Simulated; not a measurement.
# BP (ordered beta-tin type): the structure under pressure, part 4 of 4

Aim: for BP (ordered beta-tin type), follow the structure under pressure.

DFT LDA, scalar-relativistic, plane waves, PAW.

**5. Cell and atoms relaxed at 180 GPa**

It takes the final geometry of step 4.

input.yaml

```yaml
crystal:
  lattice:
    - [-1.7795107359, 1.7795107359, 1.0513909263]
    - [1.7795107359, -1.7795107359, 1.0513909263]
    - [1.7795107359, 1.7795107359, -1.0513909263]
  atoms:
    - { symbol: B, position: [0.0, 0.0, 0.0] }
    - { symbol: P, position: [0.75, 0.25, 0.5] }
scf:
  occupations: { method: gaussian, width: 0.1 }
output:
  forces: true
  stress: true
  eigenvalues: true
  write_density: true
  write_potential: true
  elf: true
  volumetric_format: npy
hamiltonian:
  xc: lda
basis:
  ecutwfc: 560
kpoints:
  mp_grid: { grid: [16, 16, 16] }
relax:
  f_tol: 0.003
  max_steps: 60
  cell: { stress_tol: 0.02, p_target: 180 }
```

Started as:

```
> dft run input.yaml --threads 1 --pin off --max-ram 2867MiB --backend cpu --events-out ev --progress --plain --runs-dir out
```

The program printed:

```text
Engine: dft, x86_64-unknown-linux-gnu
Pseudopotentials: kind: paw
Pseudopotential: B, paw, valence charge 3, recommended cutoff 420 eV (normal), B.paw
Pseudopotential: P, paw, valence charge 5, recommended cutoff 420 eV (normal), P.paw
Functional definition: SPW92
  exchange = slater_x
  correlation = pw_c
Crystal: 2 atoms, lattice volume = 13.318 Å³
Basis set: ecut = 560 eV, 385 PW (Γ)
Bands: 8, of which v1, the nominal top of the filled ones, is band 4 counted from 1 (3 counted from 0)
Symmetry: 8 space group operations
Space group: I-4m2 (ITA 119), of the structure as read, at distance tolerance 2.4e-5 Å
k-points: 349 of 4096 (time reversal used)
Non-local potential: B, projectors of the file, l = 0: 2, l = 1: 2, l = 2: 1
Non-local potential: P, projectors of the file, l = 0: 2, l = 1: 2, l = 2: 2
PAW form: soft (Blöchl's): semilocal exchange-correlation on the pseudo side does not see the compensation charge
PAW frozen core: B, regenerated for the run's functional, and the local potential with it (the file was generated under x = pbe(κ = 0.804, μ = 0.2195149727645171), c = pbe(β = 0.06672455060314922))
PAW frozen core: P, regenerated for the run's functional, and the local potential with it (the file was generated under x = pbe(κ = 0.804, μ = 0.2195149727645171), c = pbe(β = 0.06672455060314922))
PAW one-centre angular grid: B, 110 points (default); XC on 64 Gauss nodes
PAW one-centre angular grid: P, 110 points (default); XC on 64 Gauss nodes
Initial density: superposition of atomic densities (neutral atoms: chi_scale 0, normalization atom), corrected by the library's trained network
Initial wavefunctions: pseudopotential atomic-orbital guess
Functional: x = slater, c = lda
SCF iter   1: F=—  HF=-872.695028 eV  |F-HF|=—  |Δ(HF+E_count)|=         —  Δρ=2.16e-2  dr2=5.69e-2  ethr=1.77e-3  ⟨swp⟩=5.1  Hψ=22769  notcnv=0
preconditioner: auto → none  [metal: Δε(μ)=0.000 eV  Ē_g=16.424 eV  σ=0.100 eV  W_gap=0.00  n_scr=4 (ndim 8)  ℏωp=28.8 eV  f_vac=0.000  D(μ)=0.54/eV (n_scr^D=4)  sad-step TF]
SCF iter   2: F=—  HF=-872.676619 eV  |F-HF|=—  |Δ(HF+E_count)|=   1.84e-2  Δρ=1.14e-2  dr2=1.47e-2  ethr=7.12e-4  ⟨swp⟩=1.4  Hψ=5772  notcnv=0  defer=13
SCF iter   3: F=—  HF=-872.670200 eV  |F-HF|=—  |Δ(HF+E_count)|=   6.42e-3  Δρ=8.61e-4  dr2=1.13e-4  ethr=1.83e-4  ⟨swp⟩=2.7  Hψ=4492  notcnv=0  defer=13
SCF iter   4: F=—  HF=-872.670162 eV  |F-HF|=—  |Δ(HF+E_count)|=   3.78e-5  Δρ=1.71e-4  dr2=3.69e-6  ethr=1.41e-6  ⟨swp⟩=2.3  Hψ=3839  notcnv=0  defer=13
SCF iter   5: F=—  HF=-872.670161 eV  |F-HF|=—  |Δ(HF+E_count)|=   1.23e-6  Δρ=1.84e-5  dr2=3.35e-8  ethr=4.61e-8  ⟨swp⟩=2.3  Hψ=3880  notcnv=0  defer=17
SCF iter   6: F=-872.670161 eV  HF=-872.670161 eV  |F-HF|=4.96e-11  |Δ(HF+E_count)|=   1.36e-8  Δρ=1.09e-6  dr2=7.32e-11  ethr=4.19e-10  ⟨swp⟩=6.1  Hψ=15430  notcnv=0
SCF 1 converged in 6 iterations: F = -872.670161 eV  dr2 = 7.32e-11
relax step   1: F+E_penalty+E_count = -872.67016108 eV  Δ(F+E_penalty+E_count) = +0.000e0 eV  max|allowed force component| = 1.110e-16 eV/Å  Δτ_max = 0.0000 Å  P = +140.002 GPa  Ω = 13.318 Å³  (6 SCF iters, dr2 threshold 1.00e-7 eV, accepted)
Crystal: 2 atoms, lattice volume = 12.788 Å³
Basis set: ecut = 560 eV, 383 PW (Γ)
Initial density: handed on by an earlier stage of this run
Initial wavefunctions: those handed on with the density
iter 1 solved again at ethr=5.66e-5 eV; its pass at ethr=3.10e-3 eV (dr2=4.53e-3 eV) is discarded
SCF iter   1: F=—  HF=-872.163696 eV  |F-HF|=—  |Δ(HF+E_count)|=         —  Δρ=6.65e-3  dr2=4.52e-3  ethr=5.66e-5  ⟨swp⟩=1.0  Hψ=25016  notcnv=0
preconditioner: auto → none  [metal: Δε(μ)=0.009 eV  Ē_g=16.890 eV  σ=0.100 eV  W_gap=0.05  n_scr=0 (ndim 8)  ℏωp=29.4 eV  f_vac=0.000  D(μ)=0.51/eV (n_scr^D=4)]
SCF iter   2: F=—  HF=-872.161836 eV  |F-HF|=—  |Δ(HF+E_count)|=   1.86e-3  Δρ=2.11e-3  dr2=2.92e-4  ethr=5.65e-5  ⟨swp⟩=2.3  Hψ=3994  notcnv=0
SCF iter   3: F=—  HF=-872.161656 eV  |F-HF|=—  |Δ(HF+E_count)|=   1.80e-4  Δρ=6.79e-4  dr2=2.89e-5  ethr=3.65e-6  ⟨swp⟩=2.0  Hψ=4008  notcnv=0
SCF iter   4: F=—  HF=-872.161638 eV  |F-HF|=—  |Δ(HF+E_count)|=   1.80e-5  Δρ=8.46e-5  dr2=3.57e-7  ethr=3.61e-7  ⟨swp⟩=2.0  Hψ=4178  notcnv=0
SCF iter   5: F=-872.161638 eV  HF=-872.161638 eV  |F-HF|=9.69e-11  |Δ(HF+E_count)|=   1.82e-7  Δρ=2.03e-6  dr2=2.36e-10  ethr=2.50e-9  ⟨swp⟩=8.2  Hψ=18706  notcnv=0
SCF 2 converged in 5 iterations: F = -872.161638 eV  dr2 = 2.36e-10
relax step   2: F+E_penalty+E_count = -872.16163820 eV  Δ(F+E_penalty+E_count) = +5.085e-1 eV  max|allowed force component| = 1.110e-16 eV/Å  Δτ_max = 0.0000 Å  P = +168.025 GPa  Ω = 12.788 Å³  energy of the carried Pulay correction = +9.776e-5 eV  (5 SCF iters, dr2 threshold 2.00e-7 eV, accepted)
Crystal: 2 atoms, lattice volume = 12.582 Å³
Basis set: ecut = 560 eV, 367 PW (Γ)
iter 1 solved again at ethr=1.35e-5 eV; its pass at ethr=3.10e-3 eV (dr2=1.08e-3 eV) is discarded
SCF iter   1: F=—  HF=-871.938291 eV  |F-HF|=—  |Δ(HF+E_count)|=         —  Δρ=3.22e-3  dr2=1.10e-3  ethr=1.35e-5  ⟨swp⟩=1.0  Hψ=23470  notcnv=0
preconditioner: auto → none  [metal: Δε(μ)=0.015 eV  Ē_g=17.072 eV  σ=0.100 eV  W_gap=0.08  n_scr=0 (ndim 8)  ℏωp=29.6 eV  f_vac=0.000  D(μ)=0.50/eV (n_scr^D=4)]
SCF iter   2: F=—  HF=-871.937846 eV  |F-HF|=—  |Δ(HF+E_count)|=   4.45e-4  Δρ=9.30e-4  dr2=5.53e-5  ethr=1.35e-5  ⟨swp⟩=2.4  Hψ=3977  notcnv=0
SCF iter   3: F=—  HF=-871.937812 eV  |F-HF|=—  |Δ(HF+E_count)|=   3.38e-5  Δρ=3.26e-4  dr2=6.11e-6  ethr=6.91e-7  ⟨swp⟩=2.0  Hψ=4001  notcnv=0
SCF iter   4: F=-871.937808 eV  HF=-871.937808 eV  |F-HF|=3.41e-8  |Δ(HF+E_count)|=   4.17e-6  Δρ=3.39e-5  dr2=5.86e-8  ethr=2.50e-9  ⟨swp⟩=6.9  Hψ=19819  notcnv=0
SCF 3 converged in 4 iterations: F = -871.937808 eV  dr2 = 5.86e-8
relax step   3: F+E_penalty+E_count = -871.93780822 eV  Δ(F+E_penalty+E_count) = +2.238e-1 eV  max|allowed force component| = 1.110e-16 eV/Å  Δτ_max = 0.0000 Å  P = +180.420 GPa  Ω = 12.582 Å³  energy of the carried Pulay correction = +1.366e-4 eV  (4 SCF iters, dr2 threshold 2.00e-7 eV, accepted)
Crystal: 2 atoms, lattice volume = 12.589 Å³
iter 1 solved again at ethr=7.72e-8 eV; its pass at ethr=3.10e-3 eV (dr2=6.18e-6 eV) is discarded
SCF iter   1: F=—  HF=-871.946349 eV  |F-HF|=—  |Δ(HF+E_count)|=         —  Δρ=2.73e-4  dr2=6.82e-6  ethr=7.72e-8  ⟨swp⟩=2.7  Hψ=24252  notcnv=0
preconditioner: auto → none  [metal: Δε(μ)=0.007 eV  Ē_g=17.066 eV  σ=0.100 eV  W_gap=0.04  n_scr=0 (ndim 8)  ℏωp=29.6 eV  f_vac=0.000  D(μ)=0.49/eV (n_scr^D=4)]
SCF iter   2: F=—  HF=-871.946346 eV  |F-HF|=—  |Δ(HF+E_count)|=   2.58e-6  Δρ=9.59e-5  dr2=7.19e-7  ethr=7.72e-8  ⟨swp⟩=1.9  Hψ=3753  notcnv=0
SCF iter   3: F=-871.946346 eV  HF=-871.946346 eV  |F-HF|=1.94e-8  |Δ(HF+E_count)|=   2.90e-7  Δρ=1.81e-5  dr2=2.87e-8  ethr=2.50e-9  ⟨swp⟩=9.0  Hψ=19811  notcnv=0
SCF 4 converged in 3 iterations: F = -871.946346 eV  dr2 = 2.87e-8
relax step   4: F+E_penalty+E_count = -871.94634582 eV  Δ(F+E_penalty+E_count) = -8.538e-3 eV  max|allowed force component| = 1.249e-16 eV/Å  Δτ_max = 0.0000 Å  P = +180.020 GPa  Ω = 12.589 Å³  energy of the carried Pulay correction = +1.351e-4 eV  (3 SCF iters, dr2 threshold 2.00e-7 eV, accepted)
Crystal: 2 atoms, lattice volume = 12.590 Å³
iter 1 solved again at ethr=2.13e-8 eV; its pass at ethr=3.10e-3 eV (dr2=1.70e-6 eV) is discarded
SCF iter   1: F=—  HF=-871.947166 eV  |F-HF|=—  |Δ(HF+E_count)|=         —  Δρ=1.36e-4  dr2=1.82e-6  ethr=2.13e-8  ⟨swp⟩=2.1  Hψ=23758  notcnv=0
preconditioner: auto → none  [metal: Δε(μ)=0.011 eV  Ē_g=17.065 eV  σ=0.100 eV  W_gap=0.06  n_scr=0 (ndim 8)  ℏωp=29.6 eV  f_vac=0.000  D(μ)=0.49/eV (n_scr^D=4)]
SCF iter   2: F=-871.947165 eV  HF=-871.947165 eV  |F-HF|=7.51e-8  |Δ(HF+E_count)|=   6.83e-7  Δρ=4.39e-5  dr2=1.47e-7  ethr=2.50e-9  ⟨swp⟩=5.9  Hψ=15021  notcnv=0
SCF 5 converged in 2 iterations: F = -871.947165 eV  dr2 = 1.47e-7
relax step   5: F+E_penalty+E_count = -871.94716527 eV  Δ(F+E_penalty+E_count) = -8.195e-4 eV  max|allowed force component| = 1.388e-16 eV/Å  Δτ_max = 0.0000 Å  P = +180.001 GPa  Ω = 12.590 Å³  energy of the carried Pulay correction = +1.349e-4 eV  (2 SCF iters, dr2 threshold 2.00e-7 eV, accepted)
Initial wavefunctions: pseudopotential atomic-orbital guess (no wavefunctions were taken with the density)
iter 1 solved again at ethr=4.83e-8 eV; its pass at ethr=3.10e-3 eV (dr2=3.86e-6 eV) is discarded
SCF iter   1: F=—  HF=-871.947024 eV  |F-HF|=—  |Δ(HF+E_count)|=         —  Δρ=6.60e-5  dr2=1.70e-7  ethr=4.83e-8  ⟨swp⟩=3.2  Hψ=31532  notcnv=0
SCF iter   2: F=—  HF=-871.947025 eV  |F-HF|=—  |Δ(HF+E_count)|=   3.67e-7  Δρ=3.04e-5  dr2=2.69e-8  ethr=2.13e-9  ⟨swp⟩=1.0  Hψ=2804  notcnv=0
SCF iter   3: F=—  HF=-871.947025 eV  |F-HF|=—  |Δ(HF+E_count)|=   9.41e-9  Δρ=3.71e-6  dr2=4.79e-10  ethr=3.36e-10  ⟨swp⟩=1.8  Hψ=3739  notcnv=0
SCF iter   4: F=—  HF=-871.947025 eV  |F-HF|=—  |Δ(HF+E_count)|=  1.38e-10  Δρ=1.32e-6  dr2=2.77e-11  ethr=5.98e-12  ⟨swp⟩=2.3  Hψ=3984  notcnv=0
SCF iter   5: F=-871.947025 eV  HF=-871.947025 eV  |F-HF|=4.55e-13  |Δ(HF+E_count)|=  3.96e-11  Δρ=1.91e-7  dr2=8.80e-13  ethr=1.00e-12  ⟨swp⟩=5.0  Hψ=9603  notcnv=0
SCF 6 converged in 5 iterations: F = -871.947025 eV  dr2 = 8.80e-13
relax step   6: F+E_penalty+E_count = -871.94702487 eV  Δ(F+E_penalty+E_count) = +1.404e-4 eV  max|allowed force component| = 9.714e-17 eV/Å  Δτ_max = 0.0000 Å  P = +180.003 GPa  Ω = 12.590 Å³  stress off target by 5.29e-3 GPa  SCF on the basis re-selected at this cell (its energy is not comparable with the rows above)  (5 SCF iters)
basis re-selected at this cell: Δ(F+E_penalty+E_count) = +1.404e-4 eV, ΔP = +0.003 GPa vs the last step (what re-selecting the basis moved, of the pressure what is left beyond the Pulay correction that the steps carried, after the strain that the cell walked since its last selection, with what the two solves' SCF thresholds leave and, on support functions, any second-order correction that the steps lacked; it is no measure of the basis error at this ecutwfc). This SCF's stress stands 5.29e-3 GPa from its target on what of the cell is left free (relax.cell.stress_tol is 2.00e-2 GPa) and its largest allowed force component is 9.71e-17 eV/Å (relax.f_tol is 3.00e-3 eV/Å): within both
SCF converged after 5 iterations
Free energy (F): -871.947025 eV
Harris-Foulkes:  -871.947025 eV  (|F-HF|=4.55e-13)
Internal energy: -871.944561 eV  (E = F + TS)
E sigma→0 (E₀):  -871.945793 eV
Entropy (-TS):   -0.002464 eV (-1.232 meV/atom)
Fermi energy:    20.646833 eV
--- Per-component energies (eV) ---
  E_band       = 91.375166
  E_kinetic    = 151.117979
  E_local      = 10.892438  (includes V_loc(G=0)·N_el)
  E_nonlocal   = 50.657473
  E_hartree    = 2.137807
  E_xc         = -104.219649
  E_vxc        = -113.149681  (∫ρ·V_xc dr)
  E_paw        = -613.886758  (= ΣΔE_a)
  E_vpaw       = -12.418654  (= ΣTr[D̂ρ^β])
  E_aug_tail   = -0.000002  (compensation charges beyond the density's cutoff)
  E_ewald      = -368.807035
  E_core_change = 0.163186  (= ΣΔE_core)
  E_smearing   = -0.002464  (= −TS)
  E_closure    = 0.000000  (closes the sum)
  Σ components = -871.947025   (vs F -871.947025, Δ=0.00e0)
--- Forces (eV/Å), atoms counted from 1 ---
  atom   1  B     -0.00000000     0.00000000     0.00000000
  atom   2  P      0.00000000    -0.00000000     0.00000000
  max |Σ_I F_I| component: 8.33e-17 eV/Å
--- Stress (GPa, compression-positive) ---
      180.005294       0.000000       0.000000
        0.000000     180.005294       0.000000
        0.000000       0.000000     179.999741
  P = ⅓ Tr σ = 180.0034 GPa (1800.034 kbar)
--- Band table (eV; the first three rows and the last of 349) ---
  k-point 0: bands = ["-2.2104", "16.0117", "16.0117", "21.8630", "22.4305", "30.8771", "34.7683", "34.7683"]
  k-point 1: bands = ["-2.1287", "15.1879", "16.0904", "22.2144", "23.0472", "30.6351", "33.8874", "34.7122"]
  k-point 2: bands = ["-1.8843", "13.4802", "16.3259", "22.4254", "24.9558", "29.8812", "32.7956", "34.5008"]
  k-point 348: bands = ["7.4222", "7.4222", "7.8963", "11.4326", "25.8834", "29.7277", "40.3998", "40.3998"]
--- Relaxed structure (5 steps of the walk, 5 accepted, 1 SCFs on fresh bases) ---
  F+E_penalty+E_count = -871.94702487 eV   max|allowed force component| = 9.714e-17 eV/Å   (the final SCF, on the basis selected at the relaxed cell)
  cell:  # Å, volume = 12.5901 Å³
    - [-1.7490233112370013, 1.7490233112370013, 1.0289081542264913]
    - [1.7490233112370013, -1.7490233112370013, 1.0289081542264913]
    - [1.7490233112370013, 1.7490233112370013, -1.0289081542264913]
  atoms:
    - { symbol: B, position: [3.28654820516373e-67, -1.42049328560516e-34, -1.42049328560516e-34] }
    - { symbol: P, position: [0.7500000000000001, 0.24999999999999997, 0.5000000000000001] }
```

It took 50 s on 1 thread of Intel Xeon at 2.30GHz, shared host; peak memory 0.46 GiB.

Relaxation path:

| step | energy from step 1 (eV/cell) | largest force component (eV/Å) | pressure (GPa) | volume (Å³) |
| --- | --- | --- | --- | --- |
| 1 | 0.0000 | 0.0000 | 140.00 | 13.32 |
| 2 | 0.5085 | 0.0000 | 168.03 | 12.79 |
| 3 | 0.7324 | 0.0000 | 180.42 | 12.58 |
| 4 | 0.7238 | 0.0000 | 180.02 | 12.59 |
| 5 | 0.7230 | 0.0000 | 180.00 | 12.59 |
| 6 | 0.7231 | 0.0000 | 180.00 | 12.59 |

Step 1 is the start. Step 6 repeats the geometry before it on a plane-wave basis chosen anew for that cell, so its energy need not be comparable with the rows above.

Lengths and angles in the start's conventional setting:

«Before» is this run's own start.

|  | before | after | change |
| --- | --- | --- | --- |
| a (Å) | 3.559 | 3.498 | -1.7 % |
| b (Å) | 3.559 | 3.498 | -1.7 % |
| c (Å) | 2.103 | 2.058 | -2.1 % |
| volume (Å³/atom) | 6.66 | 6.30 | -5.5 % |
| shortest distance (Å) | 1.856 | 1.823 | -1.7 % |
| space group (0.01 Å) | I-4m2 | I-4m2 | same |

Forces and stress were held to the start's 8 operations: a distortion of lower symmetry was not tested.

Axes a, b and c in the maps are those of this run's conventional cell (a, b, c = 3.498, 3.498, 2.058 Å).

Density in a lattice plane of the grid's cell (edges 3.50 and 2.06 Å, at 0.000 of the third edge), which holds B and P.

Ten even steps from ' ' (0.05 e/Å³) to '@' (1.05 e/Å³):
```
--++**%%%%########%%%%%%%%%%%%%%########%%%%**++
++****##****++****####%%%%%%####****++****##****
******++++====++++**##%%%%%%##**++++====++++****
++++++==========++**##%%%%%%##**++==========++++
++======----====++**##%%%%%%##**++====----======
==============++******************++============
++========++++****++==--::--==++****++++========
++++********######++::..  ..::++######********++
****######%%%%%%%%++::      ::++%%%%%%%%######**
++**##%%@@@@@@@@@@**--..  ..--**@@@@@@@@@@%%##**
--++##@@@@@@@@@@@@##++--::--++##@@@@@@@@@@@@##++
::==**%%@@@@@@@@@@%%##******##%%@@@@@@@@@@%%**==
```
Columns run along the first of these edges and rows up along the second, over one cell in 24 and 12 even steps from the bottom left corner. Atoms in the plane (fractional): B at (0.00, 0.00), P at (0.50, 0.25).

ELF in the same plane.

Ten even steps from '0' (0.00) to '9' (0.89):
```
001467888777777788876410
112456666788888766665421
334454455678887655445443
555443345678887654334455
665443345667776654334456
655444455444444455444455
666666665210001356666666
556778876200000267887765
345789987300000378998754
124699998410001489999742
002589999631013699998520
001489999764446799998410
```
Columns run along the first of these edges and rows up along the second, over one cell in 24 and 12 even steps from the bottom left corner. Atoms in the plane (fractional): B at (0.00, 0.00), P at (0.50, 0.25).

Both are smooth fields of the valence electrons: close to the nuclei they are not physical.

Outside the cores ELF peaks at 0.90 on the P–B line, 0.8 Å from P; 0.79 on the P–P line, 0.9 Å from P; 0.56 on the B–B line, 0.8 Å from B.

**6. Summary of results**

What follows sums up all 4 parts.

```
step  volume (Å³/atom)  pressure (GPa)  energy above the lowest (meV/atom)  gap on the mesh (eV)     time
   2              7.78            60.0                                 0.0                  0.00    3 min
   3              7.13           100.0                               320.1                  0.00  1.8 min
   4              6.66           140.0                               669.4                  0.00     83 s
   5              6.30           180.0                              1030.9                  0.00     50 s
```

From 60 to 180 GPa the volume falls by 19.1 %; both ends are metals on the mesh. The space group stays I-4m2, which the runs' symmetry holds.
